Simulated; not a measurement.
# AlGaSbN: lattice vibrations and screening, part 4 of 4

This session takes AlGaSbN and sets out to find the equilibrium cell, tighten the relaxation for response calculations and compute the phonons at Γ and, if it has a gap, its response to an electric field.

DFT PBEsol, scalar-relativistic, plane waves, PAW. The steps go on from the part before. This is a trial structure built by rule; it need not be a known or stable form of this composition.

## 6. Phonons at the zone centre

Contents of input.yaml:

```yaml
crystal:
  lattice:
    - [3.5666889653, 0.0, 0.0]
    - [-1.7833444826, 3.0888432513, 0.0]
    - [0.0, 0.0, 6.6921832371]
  atoms:
    - { symbol: Al, position: [0.0, 0.0, 0.9050532515] }
    - { symbol: Ga, position: [0.6666666667, 0.3333333333, 0.5574772455] }
    - { symbol: Sb, position: [0.6666666667, 0.3333333333, 0.1479897564] }
    - { symbol: "N", position: [0.0, 0.0, 0.6258797566] }
basis:
  ecutwfc: 420
kpoints:
  mp_grid: { grid: [12, 12, 8] }
hamiltonian:
  xc: pbesol
scf:
  occupations: { method: fermi_dirac, width: 0.15 }
output:
  eigenvalues: true
phonons:
  method: dfpt
  eigenvectors: true
```

Launch:

```sh
dft run input.yaml --threads 2 --pin off --max-ram 6144MiB --backend cpu --events-out ev --progress --plain --runs-dir out
```

The program printed:

```text
Warning: RAYON_NUM_THREADS=2 ignored (pool sized by the plan → 2); use --threads N
band count auto-derived: 23 (N_el = 36.0; filled up to band 18; 22 by the electrons, moments and atoms)
Engine: dft, aarch64-unknown-linux-gnu
Pseudopotentials: kind: paw
Pseudopotential: Al, paw, valence charge 3, recommended cutoff 420 eV (normal), Al.paw
Pseudopotential: Ga, paw, valence charge 13, recommended cutoff 420 eV (normal), Ga.paw
Pseudopotential: Sb, paw, valence charge 15, recommended cutoff 420 eV (normal), Sb.paw
Pseudopotential: N, paw, valence charge 5, recommended cutoff 420 eV (normal), N.paw
Functional definition: PBEsol
  exchange = pbesol_x
  correlation = pbesol_c
Crystal: 4 atoms, lattice volume = 73.727 Å³
Basis set: ecut = 420 eV, 1433 PW (Γ), exchange–correlation on 48×48×90 points (8 copies of the dense FFT grid, shifted against one another)
Bands: 23, of which v1, the nominal top of the filled ones, is band 18 counted from 1 (17 counted from 0)
Symmetry: 6 space group operations
k-points: 320 of 1152 (irreducible under 2 space group operations, time reversal used)
Non-local potential: Al, projectors of the file, l = 0: 2, l = 1: 2, l = 2: 1
Non-local potential: Ga, projectors of the file, l = 0: 2, l = 1: 2, l = 2: 3, l = 3: 1
Non-local potential: Sb, projectors of the file, l = 0: 2, l = 1: 2, l = 2: 2, l = 3: 2
Non-local potential: N, projectors of the file, l = 0: 2, l = 1: 2, l = 2: 1
PAW form: soft (Blöchl's): semilocal exchange-correlation on the pseudo side does not see the compensation charge
PAW frozen core: Al, regenerated for the run's functional, and the local potential with it (the file was generated under x = pbe(κ = 0.804, μ = 0.2195149727645171), c = pbe(β = 0.06672455060314922))
PAW frozen core: Ga, regenerated for the run's functional, and the local potential with it (the file was generated under x = pbe(κ = 0.804, μ = 0.2195149727645171), c = pbe(β = 0.06672455060314922))
PAW frozen core: Sb, regenerated for the run's functional, and the local potential with it (the file was generated under x = pbe(κ = 0.804, μ = 0.2195149727645171), c = pbe(β = 0.06672455060314922))
PAW frozen core: N, regenerated for the run's functional, and the local potential with it (the file was generated under x = pbe(κ = 0.804, μ = 0.2195149727645171), c = pbe(β = 0.06672455060314922))
PAW one-centre angular grid: Al, 110 points (default); XC on 64 Gauss nodes
PAW one-centre angular grid: Ga, 590 points (default); XC on 64 Gauss nodes
PAW one-centre angular grid: Sb, 590 points (default); XC on 64 Gauss nodes
PAW one-centre angular grid: N, 110 points (default); XC on 64 Gauss nodes
Initial density: superposition of atomic densities (neutral atoms: chi_scale 0, normalization atom), corrected by the library's trained network
Initial wavefunctions: pseudopotential atomic-orbital guess
Functional: x = pbesol(κ = 0.804, μ = 0.12345679012345678), c = pbesol(β = 0.046)
SCF iter   1: F=—  HF=-11054.182577 eV  |F-HF|=—  |Δ(HF+E_count)|=         —  Δρ=7.12e-3  dr2=4.91e-2  ethr=1.77e-3  ⟨swp⟩=5.9  Hψ=36825  notcnv=0
preconditioner: auto → Kerker (q_TF=auto, 2.421 Å⁻¹)  [metal: Δε(μ)=0.025 eV  Ē_g=12.928 eV  σ=0.150 eV  W_gap=0.04  n_scr=22 (ndim 8)  ℏωp=22.1 eV  f_vac=0.000  D(μ)=1.65/eV (n_scr^D=4)]
SCF iter   2: F=—  HF=-11054.172327 eV  |F-HF|=—  |Δ(HF+E_count)|=   1.02e-2  Δρ=2.60e-3  dr2=1.95e-2  ethr=1.36e-4  ⟨swp⟩=1.6  Hψ=10262  notcnv=0
SCF iter   3: F=—  HF=-11054.170294 eV  |F-HF|=—  |Δ(HF+E_count)|=   2.03e-3  Δρ=1.42e-3  dr2=6.89e-3  ethr=5.42e-5  ⟨swp⟩=1.0  Hψ=7360  notcnv=0
SCF iter   4: F=—  HF=-11054.169141 eV  |F-HF|=—  |Δ(HF+E_count)|=   1.15e-3  Δρ=3.78e-4  dr2=3.70e-4  ethr=1.91e-5  ⟨swp⟩=1.7  Hψ=7724  notcnv=0
SCF iter   5: F=—  HF=-11054.169116 eV  |F-HF|=—  |Δ(HF+E_count)|=   2.48e-5  Δρ=1.98e-4  dr2=3.85e-5  ethr=1.03e-6  ⟨swp⟩=2.3  Hψ=11099  notcnv=0
SCF iter   6: F=—  HF=-11054.169115 eV  |F-HF|=—  |Δ(HF+E_count)|=   1.17e-6  Δρ=1.29e-4  dr2=1.17e-5  ethr=1.07e-7  ⟨swp⟩=2.0  Hψ=11136  notcnv=0
SCF iter   7: F=—  HF=-11054.169107 eV  |F-HF|=—  |Δ(HF+E_count)|=   7.91e-6  Δρ=3.49e-5  dr2=1.35e-6  ethr=3.24e-8  ⟨swp⟩=2.0  Hψ=11110  notcnv=0
SCF iter   8: F=—  HF=-11054.169107 eV  |F-HF|=—  |Δ(HF+E_count)|=   3.70e-7  Δρ=1.06e-5  dr2=1.19e-7  ethr=3.75e-9  ⟨swp⟩=2.8  Hψ=11904  notcnv=0
SCF iter   9: F=—  HF=-11054.169107 eV  |F-HF|=—  |Δ(HF+E_count)|=   2.93e-8  Δρ=2.24e-6  dr2=6.57e-9  ethr=3.30e-10  ⟨swp⟩=2.2  Hψ=10325  notcnv=0
SCF iter  10: F=—  HF=-11054.169107 eV  |F-HF|=—  |Δ(HF+E_count)|=  1.07e-10  Δρ=7.36e-7  dr2=7.30e-10  ethr=1.83e-11  ⟨swp⟩=3.0  Hψ=13999  notcnv=0
SCF iter  11: F=—  HF=-11054.169107 eV  |F-HF|=—  |Δ(HF+E_count)|=  5.46e-12  Δρ=3.64e-7  dr2=1.95e-10  ethr=2.03e-12  ⟨swp⟩=3.0  Hψ=12497  notcnv=0
SCF iter  12: F=—  HF=-11054.169107 eV  |F-HF|=—  |Δ(HF+E_count)|=  3.64e-12  Δρ=3.12e-7  dr2=9.41e-11  ethr=1.00e-12  ⟨swp⟩=2.0  Hψ=8819  notcnv=0
SCF iter  13: F=-11054.169107 eV  HF=-11054.169107 eV  |F-HF|=1.82e-12  |Δ(HF+E_count)|=  1.46e-11  Δρ=5.60e-8  dr2=7.19e-12  ethr=1.00e-12  ⟨swp⟩=5.0  Hψ=33816  notcnv=0
the search or the solves at the SCF's close seem to have found levels that the self-consistency loop had missed (the run counts 2). By its estimate they hold under 1e-12 electrons; where the run keeps them, the occupations were computed again with them
SCF 1 converged in 13 iterations: F = -11054.169107 eV  dr2 = 7.19e-12
DFPT response loops at Γ: preconditioner auto → Kerker (q_TF=auto, 2.421 Å⁻¹) (partly filled bands, converged f_vac=0.000); β = 1.00, the filter's whole step (`scf.mixing.beta` (0.50) is not read by the response loops under this deck's `scf.mixing.preconditioner`; to damp them name `kerker` or `kerker_dos`, under which they read `scf.mixing.beta`, and type it under 1.00, their step now; both keys bind the ground state too); Broyden in place of MSR1
SCF converged after 13 iterations
Free energy (F): -11054.169107 eV
Harris-Foulkes:  -11054.169107 eV  (|F-HF|=1.82e-12)
Internal energy: -11054.051484 eV  (E = F + TS)
E sigma→0 (E₀):  -11054.110295 eV
Entropy (-TS):   -0.117623 eV (-29.406 meV/atom)
Fermi energy:    9.356042 eV
--- Per-component energies (eV) ---
  E_band       = -212.342551
  E_kinetic    = 475.001170
  E_local      = -4019.489026  (includes V_loc(G=0)·N_el)
  E_nonlocal   = 849.578301
  E_hartree    = 1837.520721
  E_xc         = -303.942485
  E_vxc        = -258.699795  (∫ρ·V_xc dr)
  E_paw        = -7029.440407  (= ΣΔE_a)
  E_vpaw       = -933.774553  (= ΣTr[D̂ρ^β])
  E_aug_tail   = -0.000080  (compensation charges beyond the density's cutoff)
  E_ewald      = -2864.521751
  E_core_change = 1.242073  (= ΣΔE_core)
  E_smearing   = -0.117623  (= −TS)
  E_closure    = -0.000000  (closes the sum)
  Σ components = -11054.169107   (vs F -11054.169107, Δ=0.00e0)
--- Band table (eV; the first three rows and the last of 320) ---
  k-point 0: bands = ["-19.6283", "-19.6209", "-19.6209", "-19.5949", "-19.5949", "-7.1578", "-6.3418", "-6.3418", "-6.2669", "-6.2669", "-6.0356", "-2.5506", "1.5062", "6.0536", "6.0536", "6.3667", "6.8679", "11.2012", "11.2012", "12.7212", "14.3191", "14.3978", "14.3978"]
  k-point 1: bands = ["-19.6283", "-19.6209", "-19.6209", "-19.5949", "-19.5949", "-7.1570", "-6.3418", "-6.3418", "-6.2669", "-6.2669", "-6.0301", "-2.5953", "1.6506", "5.8152", "6.0546", "6.0546", "7.3617", "11.1999", "11.1999", "12.3198", "14.4165", "14.4165", "14.6786"]
  k-point 2: bands = ["-19.6282", "-19.6209", "-19.6209", "-19.5949", "-19.5949", "-7.1551", "-6.3418", "-6.3418", "-6.2670", "-6.2670", "-6.0165", "-2.6977", "2.0489", "5.0406", "6.0573", "6.0573", "7.9653", "11.1968", "11.1968", "11.6497", "14.4789", "14.4789", "15.0885"]
  k-point 319: bands = ["-19.6300", "-19.6206", "-19.6076", "-19.5929", "-19.5712", "-7.0348", "-6.3574", "-6.3209", "-6.2890", "-6.2283", "-5.0448", "-0.4363", "1.5522", "3.7622", "3.9936", "5.2898", "6.2942", "6.6736", "9.9318", "11.0280", "12.0398", "12.6522", "13.9740"]
--- Phonons (Γ-DFPT): 8 representative perturbations + reference, on 320 of 1152 k-points (Σ response iterations 29) ---
  k mesh reduced under 2 symmetry operations, with k and −k counted as one. Each operation leaves every solved perturbation unchanged. A smaller set is not used because it would not reduce the number of displacements times k-points to solve
  ASR residual: 5.636e-4 → 0.000e0 eV/Å²; symmetrization residual: 2.045e-5 eV/Å²
  ASR residual per site (eV/Å²): 2.38e-4 7.22e-5 4.39e-5 5.64e-4
  Γ frequencies (cm⁻¹): 0.00 0.00 0.00 60.04 60.04 177.26 246.23 246.23 272.58 336.48 336.48 644.10
  non-analytic LO–TO correction: not included (Born effective charges unavailable; polar crystals: no LO–TO splitting at Γ)
```

Run time: 4.2 min. Hardware: 2 threads of Arm Neoverse V1, shared host; peak memory 1.9 GiB.

The optical modes at Γ, the three translations left out (i: imaginary):

```tsv
cm⁻¹	meV	modes
60	7.4	2
177	22.0	1
246	30.5	2
273	33.8	1
336	41.7	2
644	79.9	1
```

Displacements in the lowest optical mode (60 cm⁻¹), eigenvector over the root of the mass, scaled so that the longest move is 1. It is one member of a degenerate level, so its direction within the level is arbitrary.

```tsv
atom	x	y	z
Al1	-0.01	-0.32	0.00
Ga2	0.02	1.00	0.00
Sb3	-0.01	-0.60	0.00
N4	0.01	0.87	0.00
```

Displacements in the highest mode (644 cm⁻¹), eigenvector over the root of the mass, scaled so that the longest move is 1.

```tsv
atom	x	y	z
Al1	0.00	0.00	0.49
Ga2	0.00	0.00	0.01
Sb3	0.00	0.00	0.00
N4	0.00	0.00	-1.00
```

## 7. Results

This closing draws on all 4 parts. Changes of volume or cell count from the first structure of part 1.

```
                                                               quantity                                                                       value
                                                           relaxed cell  a = 3.567 Å, b = 3.567 Å, c = 6.692 Å, α = 90.00°, β = 90.00°, γ = 120.00°
                                                   space group (0.01 Å)                                                              P3m1 (No. 156)
                                                                 volume                                                               18.43 Å³/atom
formation energy (elements from runs with the same settings, not shown)                                                               +0.05 eV/atom
                                                     optical modes at Γ                                                              60 to 644 cm⁻¹
```

**Reading.** The relaxed volume is 20.1 % larger than at the start. The shape changed too: the edges of the input's cell moved by +1.2, +1.2, +17.2 %. No zone-centre mode is imaginary. That tests stability at Γ alone. Spin-orbit coupling is left out for Sb. In a metal such response values depend on mesh and smearing, which were not converged here.
